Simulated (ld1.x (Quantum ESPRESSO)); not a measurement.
# Pseudopotential generation for Eu: PAW, PBE

Aim: build the potential from the settings below, then test how well it stands in for the atom: other configurations, scattering, ghost states and the plane-wave cutoff that it needs.

Program: ld1.x (Quantum ESPRESSO) 7.5. Reference atom: PBE, scalar-relativistic, spherical and spin-unpolarised. All values are calculated.

**1. Settings**

Typed settings, in words:

```
element                 : europium (Eu, Z = 63)
type                    : PAW
frozen core             : [Kr] 4d10
valence charge          : 17
reference configuration : 4f7 5s2 5p6 5d0 6s2 6p0
partial waves           : 5s (bound): rcut 1.75, rcutus 1.90 bohr; 6s (bound): rcut 1.75, rcutus 1.90 bohr; 5p (bound): rcut 2.15, rcutus 2.65 bohr; 6p (bound, empty): rcut 2.15, rcutus 2.65 bohr; 5d (bound, empty): rcut 2.85, rcutus 3.80 bohr; 5d channel at 3.25 Ry: rcut 2.85, rcutus 3.80 bohr; 4f (bound): rcut 1.20, rcutus 1.45 bohr; 4f channel at 1.05 Ry: rcut 1.20, rcutus 1.45 bohr
local potential         : all-electron potential smoothed inside 2.40 bohr (lloc = -1)
core correction         : Bessel-smoothed model core inside 0.80 bohr
augmentation charge     : PSQ, inside the norm-conserving radii
```

**2. Generation**

Input file Eu.in:

```
 &input
   title='Eu', zed=63., rel=1, dft='PBE', iswitch=3,
   config='[Xe] 4f7 5d0 6s2 6p0',
   nld=4, rlderiv=4.10, eminld=-5.0, emaxld=5.0, deld=0.02
 /
 &inputp
   pseudotype=3, lpaw=.true., tm=.true., lloc=-1, rcloc=2.40,
   nlcc=.true., new_core_ps=.true., rcore=0.80,
   which_augfun='PSQ', rmatch_augfun_nc=.true.,
   file_pseudopw='Eu.UPF', file_wfcaegen='ae.wfc', file_wfcncgen='nc.wfc', file_beta='beta', file_chi='chi', file_wfcusgen='us.wfc'
 /
8
5S  1  0   2.00   0.00  1.75  1.90  0.0
6S  2  0   2.00   0.00  1.75  1.90  0.0
5P  2  1   6.00   0.00  2.15  2.65  0.0
6P  3  1   0.00   0.00  2.15  2.65  0.0
5D  3  2   0.00   0.00  2.85  3.80  0.0
5D  3  2   0.00   3.25  2.85  3.80  0.0
4F  4  3   7.00   0.00  1.20  1.45  0.0
4F  4  3   0.00   1.05  1.20  1.45  0.0
 &test
   configts(1)='4f7 5s2 5p6 5d0 6s2 6p0'
 /
```

Started as:

```
$ ld1.x < Eu.in > Eu.out
```

Output in Eu.out (without the banner and most projector matrices):

```text
     Program LD1 v.7.5
     --------------------------- All-electron run ----------------------------

     Eu
     scalar relativistic calculation

     atomic number is 63.00
     dft =PBE   lsd =0 sic =0 latt =0  beta=0.20 tr2=1.0E-14
     Exchange-correlation= PBE
                           (   1   4   3   4   0   0   0)
     mesh =1261 r(mesh) = 100.16965 a.u. xmin = -7.00 dx = 0.01250
     1 Ry =  13.60569312 eV, c = 137.03599908

     n l     nl                  e(Ry)          e(Ha)          e(eV)
     1 0     1S 1( 2.00)     -3555.2366     -1777.6183    -48371.4578
     2 0     2S 1( 2.00)      -583.8115      -291.9057     -7943.1601
     2 1     2P 1( 6.00)      -520.1192      -260.0596     -7076.5819
     3 0     3S 1( 2.00)      -128.4701       -64.2351     -1747.9252
     3 1     3P 1( 6.00)      -108.6520       -54.3260     -1478.2859
     4 0     4S 1( 2.00)       -25.5039       -12.7520      -346.9986
     4 1     4P 1( 6.00)       -18.9862        -9.4931      -258.3200
     3 2     3D 1(10.00)       -82.1721       -41.0860     -1118.0082
     5 0     5S 1( 2.00)        -3.2828        -1.6414       -44.6643
     5 1     5P 1( 6.00)        -1.7473        -0.8736       -23.7732
     4 2     4D 1(10.00)        -9.9095        -4.9548      -134.8257
     4 3     4F 1( 7.00)        -0.1997        -0.0998        -2.7164
     5 2     5D 1( 0.00)        -0.1144        -0.0572        -1.5568
     6 0     6S 1( 2.00)        -0.2663        -0.1331        -3.6227
     6 1     6P 1( 0.00)        -0.0879        -0.0440        -1.1962

     final scf error:  7.6E-16 reached in  30 iterations

     Etot =  -21688.134433 Ry,  -10844.067217 Ha, -295082.101508 eV

     Ekin =   23237.148930 Ry,   11618.574465 Ha,  316157.517392 eV
     Encl =  -52865.583343 Ry,  -26432.791672 Ha, -719272.903739 eV
     Eh   =    8424.299131 Ry,    4212.149565 Ha,  114618.428746 eV
     Exc  =    -483.999150 Ry,    -241.999575 Ha,   -6585.143907 eV

     normalization and overlap integrals

     s(1S/1S) =  1.000000  <r> =   0.0223  <r2> =    0.0007  r(max) =   0.0142
     s(2S/2S) =  1.000000  <r> =   0.0951  <r2> =    0.0107  r(max) =   0.0806
     s(2P/2P) =  1.000000  <r> =   0.0839  <r2> =    0.0086  r(max) =   0.0652
     s(3S/3S) =  1.000000  <r> =   0.2495  <r2> =    0.0711  r(max) =   0.2275
     s(3P/3P) =  1.000000  <r> =   0.2480  <r2> =    0.0713  r(max) =   0.2247
     s(4S/4S) =  1.000000  <r> =   0.5660  <r2> =    0.3615  r(max) =   0.5256
     s(4P/4P) =  1.000000  <r> =   0.5994  <r2> =    0.4086  r(max) =   0.5526
     s(3D/3D) =  1.000000  <r> =   0.2259  <r2> =    0.0600  r(max) =   0.1839
     s(5S/5S) =  1.000000  <r> =   1.3808  <r2> =    2.1470  r(max) =   1.2298
     s(5P/5P) =  1.000000  <r> =   1.6302  <r2> =    3.0277  r(max) =   1.4111
     s(4D/4D) =  1.000000  <r> =   0.6541  <r2> =    0.4967  r(max) =   0.5737
     s(4F/4F) =  1.000000  <r> =   0.9778  <r2> =    1.3493  r(max) =   0.5956
     s(5D/5D) =  1.000000  <r> =   3.3753  <r2> =   14.4915  r(max) =   2.1584
     s(6S/6S) =  1.000000  <r> =   4.2666  <r2> =   20.7166  r(max) =   3.6034
     s(6P/6P) =  1.000000  <r> =   6.0331  <r2> =   41.9713  r(max) =   4.9252

     ------------------------ End of All-electron run ------------------------

     --------------------- Generating PAW atomic setup --------------------

      Generating local potential from pseudized AE potential:
      Matching radius rcloc =   2.4000

      Local pseudo, rcloc= 2.415 Estimated cut-off energy=     4.29 Ry

      Computing core charge for nlcc:

       r > 0.80 : true rho core
      Core charge pseudized with two Bessel functions
      Integrated core pseudo-charge :  26.99
      Wfc-us  5S rcutus= 1.881  Estimated cut-off energy=    14.87 Ry
      Wfc-us  6S rcutus= 1.881  Estimated cut-off energy=    27.50 Ry
      Wfc-us  5P rcutus= 2.669  Estimated cut-off energy=    12.04 Ry
      Wfc-us  6P rcutus= 2.669  Estimated cut-off energy=    22.35 Ry
      Wfc-us  5D rcutus= 3.788  Estimated cut-off energy=     7.98 Ry
      Wfc-us  5D rcutus= 3.788  Estimated cut-off energy=    11.87 Ry
      Wfc-us  4F rcutus= 1.465  Estimated cut-off energy=    73.89 Ry
      Wfc-us  4F rcutus= 1.465  Estimated cut-off energy=   112.19 Ry

     Required augmentation: PSQ   radius:    3.800000

     Q pseudized with Bessel functions
     Expected ecutrho=     393.8777 due to l1=  3   l2=  3

     Estimated PAW energy = -641.978197 Ryd

     The PAW screened D coefficients
     3.81999     1.12863     0.00000     0.00000     0.00000     0.00000
     0.00000     0.00000
     1.12863     0.32750     0.00000     0.00000     0.00000     0.00000
     0.00000     0.00000
     0.00000     0.00000    -0.45261     0.28360     0.00000     0.00000
     0.00000     0.00000
     0.00000     0.00000     0.28360     0.05876     0.00000     0.00000
     0.00000     0.00000
     0.00000     0.00000     0.00000     0.00000    -0.09049     0.06712
     0.00000     0.00000
     0.00000     0.00000     0.00000     0.00000     0.06712     0.46155
     0.00000     0.00000
     0.00000     0.00000     0.00000     0.00000     0.00000     0.00000
    -3.23049    -1.88487
     0.00000     0.00000     0.00000     0.00000     0.00000     0.00000
    -1.88487    -1.48840

     The PAW descreened D coefficients (US)
    -1.47822    -0.54025     0.00000     0.00000     0.00000     0.00000
     0.00000     0.00000
    -0.54025    -0.16729     0.00000     0.00000     0.00000     0.00000
     0.00000     0.00000
     0.00000     0.00000     0.35721    -0.28708     0.00000     0.00000
     0.00000     0.00000
     0.00000     0.00000    -0.28708    -3.24658     0.00000     0.00000
     0.00000     0.00000
     0.00000     0.00000     0.00000     0.00000     0.51677     1.15278
     0.00000     0.00000
     0.00000     0.00000     0.00000     0.00000     1.15278     1.80671
     0.00000     0.00000
     0.00000     0.00000     0.00000     0.00000     0.00000     0.00000
     0.55625     0.33630
     0.00000     0.00000     0.00000     0.00000     0.00000     0.00000
     0.33630    -0.23311

     ------------------- End of pseudopotential generation -------------------

     [... the all-electron block is printed once more ...]


     Computing logarithmic derivative in   4.10882
     Computing logarithmic derivative in   4.10882
     Computing the partial wave expansion
     R is outside the sphere for l=    0 j= 0.00
     R is outside the sphere for l=    0 j= 0.00
     R is outside the sphere for l=    1 j= 0.00
     R is outside the sphere for l=    1 j= 0.00
     R is outside the sphere for l=    2 j= 0.00
     R is outside the sphere for l=    2 j= 0.00
     R is outside the sphere for l=    3 j= 0.00
     R is outside the sphere for l=    3 j= 0.00

     ---------------------- Testing the pseudopotential ----------------------

     Eu
     scalar relativistic calculation

     atomic number is 63.00   valence charge is 17.00
     dft = SLA  PW   PBX  PBC   lsd =0 sic =0 latt =0  beta=0.20 tr2=1.0E-14
     mesh =1261 r(mesh) = 100.16965 xmin = -7.00 dx = 0.01250

     n l     nl             e AE (Ry)        e PS (Ry)    De AE-PS (Ry)
     4 3     4F   1( 7.00)       -0.19965       -0.19980        0.00015
     1 0     5S   1( 2.00)       -3.28277       -3.28284        0.00007
     2 1     5P   1( 6.00)       -1.74730       -1.74736        0.00006
     3 2     5D   1( 0.00)       -0.11443       -0.11447        0.00004
     2 0     6S   1( 2.00)       -0.26626       -0.26629        0.00003
     3 1     6P   1( 0.00)       -0.08792       -0.08786       -0.00006

     eps = 4.4E-15  iter = 10

     Etot =  -21688.134433 Ry,  -10844.067217 Ha, -295082.101508 eV
     Etotps =  -641.978206 Ry,    -320.989103 Ha,   -8734.558469 eV

     Ekin =     369.550082 Ry,     184.775041 Ha,    5027.985009 eV
     Encl =    -704.763547 Ry,    -352.381773 Ha,   -9588.796540 eV
     Ehrt =     177.233954 Ry,      88.616977 Ha,    2411.390791 eV
     Ecxc =    -483.998696 Ry,    -241.999348 Ha,   -6585.137729 eV
     (Ecc =     -99.195076 Ry,     -49.597538 Ha,   -1349.617759 eV)

     ---------------------- End of pseudopotential test ----------------------
```

Wall time 2.6 s (1 thread of Neoverse-V1, shared host). This counts the later configuration tests of the new file too.

Partial waves on a coarse radial grid (AE all-electron, PS pseudo):

| r (bohr) | 5d AE | 5d PS |
| --- | --- | --- |
| 0.190 | 0.1139 | 0.0008 |
| 0.380 | -0.1675 | 0.0059 |
| 0.570 | -0.2039 | 0.0192 |
| 0.760 | -0.0549 | 0.0432 |
| 0.950 | 0.1270 | 0.0790 |
| 1.140 | 0.2815 | 0.1258 |
| 1.330 | 0.3956 | 0.1815 |
| 1.520 | 0.4724 | 0.2424 |
| 1.710 | 0.5195 | 0.3043 |
| 1.900 | 0.5445 | 0.3626 |
| 2.090 | 0.5538 | 0.4133 |
| 2.280 | 0.5525 | 0.4534 |
| 2.470 | 0.5441 | 0.4809 |
| 2.660 | 0.5313 | 0.4957 |
| 2.850 | 0.5158 | 0.4988 |
| 3.040 | 0.4987 | 0.4925 |
| 3.230 | 0.4810 | 0.4796 |
| 3.420 | 0.4629 | 0.4629 |
| 3.610 | 0.4447 | 0.4448 |
| 3.800 | 0.4265 | 0.4265 |
| 3.990 | 0.4082 | 0.4082 |
| 4.180 | 0.3900 | 0.3900 |
| 4.370 | 0.3720 | 0.3720 |
| 4.560 | 0.3541 | 0.3541 |
| 4.750 | 0.3365 | 0.3365 |
| 4.940 | 0.3192 | 0.3192 |

**3. Testing the new file in other configurations**

Input file Eu.test.in:

```
 &input
   title='Eu', zed=63., rel=1, dft='PBE', iswitch=2,
   config='[Xe] 4f7 5d0 6s2 6p0'
 /
 &test
   file_pseudo='Eu.UPF', nconf=8,
   configts(1)='4f7 5s2 5p6 5d0 6s2 6p0',
   configts(2)='4f7 5s2 5p6 5d0 6s1 6p0',
   configts(3)='4f7 5s2 5p6 5d0 6s0 6p0',
   configts(4)='4f6 5s2 5p6 5d0 6s0 6p0',
   configts(5)='4f6 5s2 5p6 5d0 6s2 6p0',
   configts(6)='4f7 5s2 5p6 5d0 6s0 6p2',
   configts(7)='4f7 5s2 5p6 5d1 6s1 6p0',
   configts(8)='4f7 5s1 5p6 5d0 6s2 6p0'
 /
```

Started as:

```
$ ld1.x < Eu.test.in > Eu.test.out
```

Eu.test.out, the pseudopotential blocks, each with the warnings that came before it:

```text
     ---------------------- Testing the pseudopotential ----------------------

     Eu
     scalar relativistic calculation

     atomic number is 63.00   valence charge is 17.00
     dft =SLA  PW   PBX  PBC   lsd =0 sic =0 latt =0  beta=0.20 tr2=1.0E-14
     mesh =1261 r(mesh) = 100.16965 xmin = -7.00 dx = 0.01250

     n l     nl             e AE (Ry)        e PS (Ry)    De AE-PS (Ry)
     4 3     4F   1( 7.00)       -0.19965       -0.19980        0.00015
     1 0     5S   1( 2.00)       -3.28277       -3.28284        0.00007
     2 1     5P   1( 6.00)       -1.74730       -1.74736        0.00006
     3 2     5D   1( 0.00)       -0.11443       -0.11447        0.00004
     2 0     6S   1( 2.00)       -0.26626       -0.26629        0.00003
     3 1     6P   1( 0.00)       -0.08792       -0.08786       -0.00006

     eps = 4.3E-15  iter = 10

     Etot =  -21688.134426 Ry,  -10844.067213 Ha, -295082.101416 eV
     Etotps =  -641.978206 Ry,    -320.989103 Ha,   -8734.558469 eV

     Ekin =     369.550082 Ry,     184.775041 Ha,    5027.985009 eV
     Encl =    -704.763547 Ry,    -352.381773 Ha,   -9588.796540 eV
     Ehrt =     177.233954 Ry,      88.616977 Ha,    2411.390790 eV
     Ecxc =    -483.998696 Ry,    -241.999348 Ha,   -6585.137729 eV
     (Ecc =     -99.195076 Ry,     -49.597538 Ha,   -1349.617759 eV)

     ---------------------- End of pseudopotential test ----------------------

     ---------------------- Testing the pseudopotential ----------------------

     Eu
     [...]
     n l     nl             e AE (Ry)        e PS (Ry)    De AE-PS (Ry)
     4 3     4F   1( 7.00)       -0.65419       -0.65364       -0.00055
     1 0     5S   1( 2.00)       -3.74202       -3.74180       -0.00022
     2 1     5P   1( 6.00)       -2.20537       -2.20522       -0.00015
     3 2     5D   1( 0.00)       -0.52385       -0.52370       -0.00014
     2 0     6S   1( 1.00)       -0.62670       -0.62670        0.00001
     3 1     6P   1( 0.00)       -0.39243       -0.39207       -0.00037

     eps = 4.0E-15  iter = 14

     Etot =  -21687.692061 Ry,  -10843.846031 Ha, -295076.082731 eV
     Etotps =  -641.535644 Ry,    -320.767822 Ha,   -8728.537094 eV
     dEtot_ae =       0.442365 Ry
     dEtot_ps =       0.442563 Ry,   Delta E=      -0.000198 Ry

     [...]
     ---------------------- End of pseudopotential test ----------------------

     ---------------------- Testing the pseudopotential ----------------------

     Eu
     [...]
     n l     nl             e AE (Ry)        e PS (Ry)    De AE-PS (Ry)
     4 3     4F   1( 7.00)       -1.18690       -1.18750        0.00059
     1 0     5S   1( 2.00)       -4.28010       -4.28060        0.00050
     2 1     5P   1( 6.00)       -2.73905       -2.73950        0.00044
     3 2     5D   1( 0.00)       -1.00115       -1.00087       -0.00028
     2 0     6S   1( 0.00)       -1.02646       -1.02669        0.00024
     3 1     6P   1( 0.00)       -0.72712       -0.72809        0.00097

     eps = 3.4E-15  iter = 15

     Etot =  -21686.866256 Ry,  -10843.433128 Ha, -295064.847080 eV
     Etotps =  -640.709469 Ry,    -320.354734 Ha,   -8717.296410 eV
     dEtot_ae =       1.268170 Ry
     dEtot_ps =       1.268738 Ry,   Delta E=      -0.000568 Ry

     [...]
     ---------------------- End of pseudopotential test ----------------------

     Warning: n=1, l=0 expected 0 nodes, found 1
     Warning: n=3, l=1 expected 1 nodes, found 2
     Warning: n=4, l=3 expected 0 nodes, found 1
     ---------------------- Testing the pseudopotential ----------------------

     Eu
     [...]
     n l     nl             e AE (Ry)        e PS (Ry)    De AE-PS (Ry)
     4 3     4F   1( 6.00)       -2.43265       -2.52678        0.09413  !
     1 0     5S   1( 2.00)       -5.35666       -5.41714        0.06049  !
     2 1     5P   1( 6.00)       -3.74331       -3.78400        0.04069  !
     3 2     5D   1( 0.00)       -1.80639       -1.83032        0.02394  !
     2 0     6S   1( 0.00)       -1.63452       -1.65175        0.01723  !
     3 1     6P   1( 0.00)       -1.24859       -1.24859        0.00000

     eps = 4.0E-15  iter = 24

     Etot =  -21685.072764 Ry,  -10842.536382 Ha, -295040.445375 eV
     Etotps =  -638.876003 Ry,    -319.438002 Ha,   -8692.350845 eV
     dEtot_ae =       3.061663 Ry
     dEtot_ps =       3.102203 Ry,   Delta E=      -0.040541 Ry

     [...]
     ---------------------- End of pseudopotential test ----------------------

     ---------------------- Testing the pseudopotential ----------------------

     Eu
     [...]
     n l     nl             e AE (Ry)        e PS (Ry)    De AE-PS (Ry)
     4 3     4F   1( 6.00)       -1.24631       -1.30163        0.05532  !
     1 0     5S   1( 2.00)       -4.17566       -4.21548        0.03982  !
     2 1     5P   1( 6.00)       -2.57560       -2.60043        0.02483  !
     3 2     5D   1( 0.00)       -0.73132       -0.74192        0.01060  !
     2 0     6S   1( 2.00)       -0.74056       -0.74321        0.00265
     3 1     6P   1( 0.00)       -0.46603       -0.46603        0.00000

     eps = 3.0E-15  iter = 29

     Etot =  -21687.433824 Ry,  -10843.716912 Ha, -295072.569238 eV
     Etotps =  -641.253974 Ry,    -320.626987 Ha,   -8724.704787 eV
     dEtot_ae =       0.700602 Ry
     dEtot_ps =       0.724232 Ry,   Delta E=      -0.023630 Ry

     [...]
     ---------------------- End of pseudopotential test ----------------------
```

3 tests gave no usable energy difference (4f7 5s2 5p6 5d0 6s0 6p2; 4f7 5s2 5p6 5d1 6s1 6p0; 4f7 5s1 5p6 5d0 6s2 6p0); the test run stopped with "negative rho".

Energies count from the reference configuration 4f7 5s2 5p6 5d0 6s2 6p0; the error is all-electron less pseudo. A star marks tests that logged a warning.

```csv
valence configuration,charge,ΔE all-electron (eV),error AE − PS (meV)
4f7 5s2 5p6 5d0 6s1 6p0,+1,6.019,-2.7
4f7 5s2 5p6 5d0 6s0 6p0,+2,17.254,-7.7
4f6 5s2 5p6 5d0 6s0 6p0 *,+3,41.656,-552
4f6 5s2 5p6 5d0 6s2 6p0,+1,9.532,-322
```

**4. Logarithmic derivatives**

Taken from the files of the generation run. The phase is arctan(r·u′/u) with u = r·R, unwrapped, with energies in Ry. A pole is an energy at which the radial function vanishes at the test radius. The pseudo phase is shifted by a multiple of π to meet the all-electron one at the reference energy. Levels narrower than the energy grid can be missing from the poles. Left out: s, p, where the overlap operator is not positive , so their phases aren't trusted. The last column is the largest difference on the grid between −1 and +1 Ry.

| channel | radius (bohr) | reference (Ry) | poles AE | poles PS | window around the reference with phases within 0.05 rad (Ry) | largest difference near zero (rad) |
| --- | --- | --- | --- | --- | --- | --- |
| d | 4.11 | -0.11 | 0.12, 2.55 | 0.13, 2.56 | below 0.8 | 0.111 |
| f | 4.11 | -0.20 | -0.18, 1.80, 4.67 | -0.19, 1.80, 4.71 | the whole range | 0.000 |

Phases (rad) along the scan:

| E (Ry) | d AE | d PS | f AE | f PS |
| --- | --- | --- | --- | --- |
| -5.00 | 1.461 | 1.461 | 1.465 | 1.465 |
| -4.48 | 1.455 | 1.455 | 1.460 | 1.460 |
| -3.96 | 1.447 | 1.447 | 1.453 | 1.453 |
| -3.44 | 1.438 | 1.438 | 1.446 | 1.446 |
| -2.92 | 1.426 | 1.427 | 1.436 | 1.436 |
| -2.40 | 1.411 | 1.411 | 1.424 | 1.424 |
| -1.88 | 1.389 | 1.389 | 1.408 | 1.408 |
| -1.36 | 1.354 | 1.355 | 1.386 | 1.386 |
| -0.84 | 1.282 | 1.284 | 1.350 | 1.350 |
| -0.32 | 0.902 | 0.906 | 1.268 | 1.268 |
| 0.20 | -1.641 | -1.636 | -1.982 | -1.982 |
| 0.72 | -1.997 | -1.968 | -2.837 | -2.837 |
| 1.24 | -3.812 | -3.665 | -4.454 | -4.454 |
| 1.76 | -4.530 | -4.517 | -4.702 | -4.702 |
| 2.28 | -4.670 | -4.667 | -4.843 | -4.843 |
| 2.80 | -4.747 | -4.746 | -5.198 | -5.190 |
| 3.32 | -4.823 | -4.823 | -7.415 | -7.400 |
| 3.84 | -4.972 | -4.967 | -7.732 | -7.728 |
| 4.36 | -6.113 | -5.906 | -7.820 | -7.816 |
| 4.88 | -7.583 | -7.540 | -7.875 | -7.870 |

**5. Cutoff and ghost test in a Bessel basis**

This step uses the generator's waves and projectors in a separate script. Basis: spherical Bessel functions vanishing at 20 bohr, q² up to the cutoff; potential fixed at the reference.

No cutoffs are read. The overlap operator is not positive in s, p (lowest eigenvalue -1.640), so the test is not defined there. The ghost test is not conclusive.

**6. Summary of results**

| quantity | value |
| --- | --- |
| cutoffs | not determined |
| bound ghosts | not determined |
| largest test error (AE − PS) | -552 meV, for 4f6 5s2 5p6 5d0 6s0 6p0 (this test logged a warning) (3 tests unsolved) |
| largest phase difference near zero energy, channels read | 0.111 rad |
| lowest eigenvalue of the overlap (Bessel basis) | -1.640 (p) |
| density cutoff estimated by the generator | 394 Ry |

What this shows: The overlap operator is not positive definite in s, p, so a plane-wave run would break down once the basis is large enough. The worst unpolarised test, 4f6 5s2 5p6 5d0 6s0 6p0, is off by 552 meV on 41.7 eV; by total energies transferability rates as poor. The test run broke off, so later configurations gave nothing; the verdict rests on few tests. No cutoffs are read. Ghosts could not be judged. Of the channels read, d scatters worst near zero energy, by up to 0.11 rad. These are tests on the free atom; a crystal test is still owed.
